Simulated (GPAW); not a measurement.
Crystal: HfGe.

```
Hf Ge
1.0
     3.93351    0.00000    0.00000
    -1.96675    3.40652    0.00000
     0.00000    0.00000    3.50962
Hf Ge
1 1
Direct
  0.00000 0.00000 0.50000
  0.33333 0.66667 0.50000
```

The cell was built by a generator and needn't be a form met in nature.

Base run:

```yaml
Program: GPAW 26.7.0
Functional: LDA
Potentials_or_basis: the program's PAW data sets (release 1.2.1) made for this functional
Cutoff: 600 eV
Basis: pw
k_mesh: 8 × 8 × 8
Occupations: fermi-dirac, width 0.05 eV
Spin: no spin polarisation
Hubbard_terms: Hf d U = 5 eV
```

Its results: band gap on the k mesh none (metal or under the smearing width); pressure 39.4 GPa.

Question: The run is repeated on the same cell with these changes: hubbard terms from Hf d U = 5 eV to Hf d U = 4 eV. What comes out?

Answer: Band gap on the k mesh none (metal or under the smearing width); pressure 37.8 GPa.

Caveats: the pressure on the cell as given is tens of GPa; U without spin polarisation on a metal has little footing; the U is typed as a test and isn't derived for this compound.

Timing: of two timed runs behind this (LDA+U single point; inputs of 2 atoms), the shorter took 26 s of wall time and the longer 29 s, on one thread of Arm Neoverse V1. The hosts were shared with other jobs, which can slow a run.
